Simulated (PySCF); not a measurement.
**RbCd: spin, charge, geometry and surroundings**

One physical setting of the base script is moved in each run, with the edits that it forces.

Method: each script names its method and basis; program: PySCF 2.14.0.

## 1. Starting geometry

RbCd: 2 atoms, charge 0, spin multiplicity 2.

Bond lengths: Rb1–Cd2 3.633 Å.

## 2. Base script

Input file input.py:

```python
from pyscf import gto, scf

mol = gto.M(
    atom='Rb 0 0 0; Cd 0 0 3.633',
    basis='sto-3g',
    charge=0,
    spin=1,
    verbose=4,
)
mf = scf.UHF(mol)
mf.kernel()
mf.dip_moment()
print('orbital energies (hartree):', [e[max(0, n-3):n+3].round(4) for e, n in zip(mf.mo_energy, mol.nelec)])
```

Run with:

```
$ OMP_NUM_THREADS=1 python input.py
```

Its log is not repeated here.

In short: E(SCF) = -8319.151821 Eh, 12 cycles, ⟨S²⟩ = 0.798, μ = 1.75 D.

No relativity is included for the heavy element. The bond length is a typed value, not an optimised one.

## 3. Sextet

Edit 1 changes spin (2S): 1 → 5.

input.py: that of step 2 with these lines changed.

```diff
@@ -6,3 +6,3 @@
     charge=0,
-    spin=1,
+    spin=5,
     verbose=4,
```

Run with:

```
$ OMP_NUM_THREADS=1 python input.py
```

Output:

```text
PySCF version 2.14.0

[INPUT] verbose = 4
[INPUT] num. atoms = 2
[INPUT] num. electrons = 85
[INPUT] charge = 0
[INPUT] spin (= nelec alpha-beta = 2S) = 5
[INPUT] symmetry False subgroup None
[INPUT] Mole.unit = angstrom
[INPUT] Symbol           X                Y                Z      unit          X                Y                Z       unit  Magmom
[INPUT]  1 Rb     0.000000000000   0.000000000000   0.000000000000 AA    0.000000000000   0.000000000000   0.000000000000 Bohr   0.0
[INPUT]  2 Cd     0.000000000000   0.000000000000   3.633000000000 AA    0.000000000000   0.000000000000   6.865375010545 Bohr   0.0

nuclear repulsion = 258.689437543055
number of shells = 21
number of NR pGTOs = 147
number of NR cGTOs = 49
basis = sto-3g
ecp = {}

******** <class 'pyscf.scf.uhf.UHF'> ********
method = UHF
initial guess = minao
damping factor = 0
level_shift factor = 0
DIIS = <class 'pyscf.scf.diis.CDIIS'>
diis_start_cycle = 1
diis_space = 8
diis_damp = 0
SCF conv_tol = 1e-09
SCF conv_tol_grad = None
SCF max_cycles = 50
direct_scf = True
direct_scf_tol = 1e-13
number electrons alpha = 45  beta = 40
Set gradient conv threshold to 3.16228e-05
init E= -8301.44424854618
[... the frontier-level lines of each cycle are left out ...]

cycle= 1 E= -8318.86654641825  delta_E= -17.4  |g|= 0.205  |ddm|=  2.8
cycle= 2 E= -8318.89023614069  delta_E= -0.0237  |g|= 0.0251  |ddm|=  0.4
cycle= 3 E= -8318.89068104708  delta_E= -0.000445  |g|= 0.00432  |ddm|= 0.0445
cycle= 4 E= -8318.89071723304  delta_E= -3.62e-05  |g|= 0.00133  |ddm|= 0.0158
cycle= 5 E= -8318.89072205144  delta_E= -4.82e-06  |g|= 0.000383  |ddm|= 0.00667
cycle= 6 E= -8318.89072254766  delta_E= -4.96e-07  |g|= 0.000101  |ddm|= 0.00241
cycle= 7 E= -8318.89072258277  delta_E= -3.51e-08  |g|= 1.9e-05  |ddm|= 0.000755
cycle= 8 E= -8318.89072258399  delta_E= -1.22e-09  |g|= 4.74e-06  |ddm|= 0.000156
cycle= 9 E= -8318.89072258407  delta_E= -8.37e-11  |g|= 1.23e-06  |ddm|= 4.93e-05
Extra cycle  E= -8318.89072258409  delta_E= -1.27e-11  |g|= 7.66e-07  |ddm|= 1.02e-05
converged SCF energy = -8318.89072258409  <S^2> = 8.7508083  2S+1 = 6.0002694
Dipole moment(X, Y, Z, Debye):  0.00000,  0.00000, -8.11162
orbital energies (hartree): [array([-0.0241, -0.0241,  0.0007,  0.2628,  0.5137,  0.5137]), array([-0.4429, -0.4429, -0.4303,  0.2217,  0.2898,  0.2919])]
```

Wall time 0.76 s (1 thread of Arm Neoverse V2, shared host).

Result: E(SCF) = -8318.890723 Eh (+7.1049 eV from the base), 9 cycles, ⟨S²⟩ = 8.751, μ = 8.11 D.

This is not the lowest spin state: the same input with spin=1 ends 7.10 eV lower.

## 4. Charge -1 (triplet)

Edit 2 changes charge: 0 → -1; spin (2S): 1 → 2.

input.py: that of step 2 with these lines changed.

```diff
@@ -5,4 +5,4 @@
     basis='sto-3g',
-    charge=0,
-    spin=1,
+    charge=-1,
+    spin=2,
     verbose=4,
```

Run with:

```
$ OMP_NUM_THREADS=1 python input.py
```

Output:

```text
[... 4 set-up lines left out, the same as in an earlier log ...]
[INPUT] num. electrons = 86
[INPUT] charge = -1
[INPUT] spin (= nelec alpha-beta = 2S) = 2
[... 27 set-up lines left out, the same as in an earlier log ...]
number electrons alpha = 44  beta = 42
[... 1 set-up line left out, the same as in an earlier log ...]
init E= -8301.44424854618

[... the frontier-level lines of each cycle are left out ...]

cycle= 1 E= -8318.68768221171  delta_E= -17.2  |g|= 0.283  |ddm|= 1.95
cycle= 2 E= -8318.78759870365  delta_E= -0.0999  |g|= 0.0528  |ddm|= 1.03
cycle= 3 E= -8318.79654223509  delta_E= -0.00894  |g|= 0.0225  |ddm|= 0.329
cycle= 4 E= -8318.79878411793  delta_E= -0.00224  |g|= 0.00904  |ddm|= 0.201
cycle= 5 E= -8318.79921961427  delta_E= -0.000435  |g|= 0.00506  |ddm|= 0.0794
cycle= 6 E= -8318.79939833581  delta_E= -0.000179  |g|= 0.00333  |ddm|= 0.0416
cycle= 7 E= -8318.79952017677  delta_E= -0.000122  |g|= 0.00141  |ddm|= 0.0508
cycle= 8 E= -8318.7995412258  delta_E= -2.1e-05  |g|= 0.000489  |ddm|= 0.0267
cycle= 9 E= -8318.7995427834  delta_E= -1.56e-06  |g|= 0.000197  |ddm|= 0.00614
cycle= 10 E= -8318.79954300253  delta_E= -2.19e-07  |g|= 9.32e-05  |ddm|= 0.00212
cycle= 11 E= -8318.79954306518  delta_E= -6.26e-08  |g|= 3.09e-05  |ddm|= 0.00109
cycle= 12 E= -8318.79954307157  delta_E= -6.39e-09  |g|= 1.1e-05  |ddm|= 0.000391
cycle= 13 E= -8318.79954307228  delta_E= -7.13e-10  |g|= 6.32e-06  |ddm|= 0.000126
Extra cycle  E= -8318.79954307241  delta_E= -1.33e-10  |g|= 4.85e-06  |ddm|= 2.12e-05
converged SCF energy = -8318.79954307241  <S^2> = 2.0882097  2S+1 = 3.0582411

WARN: System has nonzero charge -1; the dipole moment is origin-dependent.
Location of origin: [0. 0. 0.]

Dipole moment(X, Y, Z, Debye):  0.00000, -0.00000, -13.95967
orbital energies (hartree): [array([0.0994, 0.2067, 0.3271, 0.5948, 0.625 , 0.7172]), array([0.1029, 0.1081, 0.1973, 0.484 , 0.6497, 0.662 ])]
```

Run time: 0.8 s. Hardware: 1 thread of Arm Neoverse V2, shared host.

This run: E(SCF) = -8318.799543 Eh (+9.5860 eV from the base), 13 cycles, ⟨S²⟩ = 2.088.

The dipole of an ion depends on the origin.

## 5. Bond 4.541 Å

Edit 3 changes bond length: 3.633 Å → 4.541 Å.

input.py: that of step 2 with these lines changed.

```diff
@@ -3,3 +3,3 @@
 mol = gto.M(
-    atom='Rb 0 0 0; Cd 0 0 3.633',
+    atom='Rb 0 0 0; Cd 0 0 4.541',
     basis='sto-3g',
```

Run with:

```
$ OMP_NUM_THREADS=1 python input.py
```

Output:

```text
[... 6 set-up lines left out, the same as in an earlier log ...]
[INPUT] spin (= nelec alpha-beta = 2S) = 1
[... 4 set-up lines left out, the same as in an earlier log ...]
[INPUT]  2 Cd     0.000000000000   0.000000000000   4.541000000000 AA    0.000000000000   0.000000000000   8.581246331650 Bohr   0.0
[... 1 set-up line left out, the same as in an earlier log ...]
nuclear repulsion = 206.962943535327
[... 20 set-up lines left out, the same as in an earlier log ...]
number electrons alpha = 43  beta = 42
[... 1 set-up line left out, the same as in an earlier log ...]
init E= -8301.38391199297
[... the frontier-level lines of each cycle are left out ...]

cycle= 1 E= -8319.09267560434  delta_E= -17.7  |g|= 0.254  |ddm|= 1.69
cycle= 2 E= -8319.1352373193  delta_E= -0.0426  |g|= 0.0283  |ddm|= 0.502
cycle= 3 E= -8319.13752219652  delta_E= -0.00228  |g|= 0.0101  |ddm|= 0.172
cycle= 4 E= -8319.13794650195  delta_E= -0.000424  |g|= 0.00274  |ddm|= 0.0898
cycle= 5 E= -8319.13797796245  delta_E= -3.15e-05  |g|= 0.000613  |ddm|= 0.0301
cycle= 6 E= -8319.13797928137  delta_E= -1.32e-06  |g|= 0.0002  |ddm|= 0.00578
cycle= 7 E= -8319.13797947003  delta_E= -1.89e-07  |g|= 0.000147  |ddm|= 0.00133
cycle= 8 E= -8319.13797969948  delta_E= -2.29e-07  |g|= 9.41e-05  |ddm|= 0.0017
cycle= 9 E= -8319.1379798494  delta_E= -1.5e-07  |g|= 4.58e-05  |ddm|= 0.00209
cycle= 10 E= -8319.13797987932  delta_E= -2.99e-08  |g|= 1.65e-05  |ddm|= 0.00102
cycle= 11 E= -8319.13797988238  delta_E= -3.06e-09  |g|= 3.79e-06  |ddm|= 0.000366
cycle= 12 E= -8319.13797988244  delta_E= -5.82e-11  |g|= 5.27e-07  |ddm|= 4.53e-05
Extra cycle  E= -8319.13797988243  delta_E= 3.64e-12  |g|= 3.25e-07  |ddm|= 1.48e-06
converged SCF energy = -8319.13797988243  <S^2> = 0.75276671  2S+1 = 2.0027648
Dipole moment(X, Y, Z, Debye):  0.00000,  0.00000, -0.21718
orbital energies (hartree): [array([-0.2651, -0.1129,  0.0371,  0.3592,  0.365 ,  0.365 ]), array([-0.2651, -0.265 , -0.1105,  0.3187,  0.3655,  0.3655])]
```

Wall time 0.78 s (1 thread of Arm Neoverse V2, shared host).

Result: E(SCF) = -8319.137980 Eh (+0.3766 eV from the base), 12 cycles, ⟨S²⟩ = 0.753, μ = 0.22 D.

## 6. Electric field 0.05 a.u.

Edit 4 changes electric field: none → 0.05 a.u.

input.py: that of step 2 with these lines changed.

```diff
@@ -10,2 +10,7 @@
 mf = scf.UHF(mol)
+field = 0.05  # electric field along z, atomic units
+h = mf.get_hcore() + field*mol.intor('int1e_r')[2]
+mf.get_hcore = lambda *args: h
+e_nuc = mol.energy_nuc() - field*mol.atom_charges() @ mol.atom_coords()[:, 2]
+mf.energy_nuc = lambda *args: e_nuc
 mf.kernel()
```

Run with:

```
$ OMP_NUM_THREADS=1 python input.py
```

Output:

```text
[... 36 set-up lines left out, the same as in an earlier log ...]
init E= -8301.6590239292
[... the frontier-level lines of each cycle are left out ...]

cycle= 1 E= -8319.20147272363  delta_E= -17.5  |g|= 0.273  |ddm|= 2.06
cycle= 2 E= -8319.24549027203  delta_E= -0.044  |g|= 0.032  |ddm|= 0.454
cycle= 3 E= -8319.24760978045  delta_E= -0.00212  |g|= 0.014  |ddm|= 0.167
cycle= 4 E= -8319.24843905506  delta_E= -0.000829  |g|= 0.00888  |ddm|= 0.099
cycle= 5 E= -8319.24913098426  delta_E= -0.000692  |g|= 0.00434  |ddm|= 0.14
cycle= 6 E= -8319.24934042165  delta_E= -0.000209  |g|= 0.00144  |ddm|= 0.0998
cycle= 7 E= -8319.24936273384  delta_E= -2.23e-05  |g|= 0.000485  |ddm|= 0.0369
cycle= 8 E= -8319.24936462775  delta_E= -1.89e-06  |g|= 0.000223  |ddm|= 0.00957
cycle= 9 E= -8319.2493650116  delta_E= -3.84e-07  |g|= 6.71e-05  |ddm|= 0.00449
cycle= 10 E= -8319.24936503788  delta_E= -2.63e-08  |g|= 2.33e-05  |ddm|= 0.000952
cycle= 11 E= -8319.24936504056  delta_E= -2.68e-09  |g|= 6.51e-06  |ddm|= 0.000291
cycle= 12 E= -8319.24936504073  delta_E= -1.71e-10  |g|= 1.58e-06  |ddm|= 7.65e-05
Extra cycle  E= -8319.24936504073  delta_E= 1.82e-12  |g|= 9.16e-07  |ddm|= 4.8e-06
converged SCF energy = -8319.24936504073  <S^2> = 0.78851711  2S+1 = 2.0381532
Dipole moment(X, Y, Z, Debye): -0.00000, -0.00000, 13.32293
orbital energies (hartree): [array([-0.0715,  0.0773,  0.1412,  0.5622,  0.5887,  0.5887]), array([-0.07  , -0.0683,  0.1483,  0.3902,  0.6023,  0.6246])]
```

Run time: 0.8 s. Hardware: 1 thread of Arm Neoverse V2, shared host.

Result: E(SCF) = -8319.249365 Eh (-2.6543 eV from the base), 12 cycles, ⟨S²⟩ = 0.789, μ = 13.32 D (reversed against the base).

## 7. Comparison

```
                     run  E(SCF) (hartree)  from base (eV)  cycles  gap, α spin (eV)  SCF dipole (D)
                    base      -8319.151821               0      12              8.50            1.75
                  sextet      -8318.890723         +7.1049       9              7.13            8.11
     charge -1 (triplet)      -8318.799543         +9.5860      13              7.28             n/a
            bond 4.541 Å      -8319.137980         +0.3766      12              8.76            0.22
electric field 0.05 a.u.      -8319.249365         -2.6543      12             11.46           13.32
```

Of the runs whose energies can be compared, “sextet” moves the SCF energy most (+7.105 eV). The sextet solution found lies 7.10 eV above the base doublet at this geometry and level. At the SCF level, adding an electron (to the triplet) costs 9.59 eV at fixed geometry; correlation, diffuse functions and relaxation can still bind it.
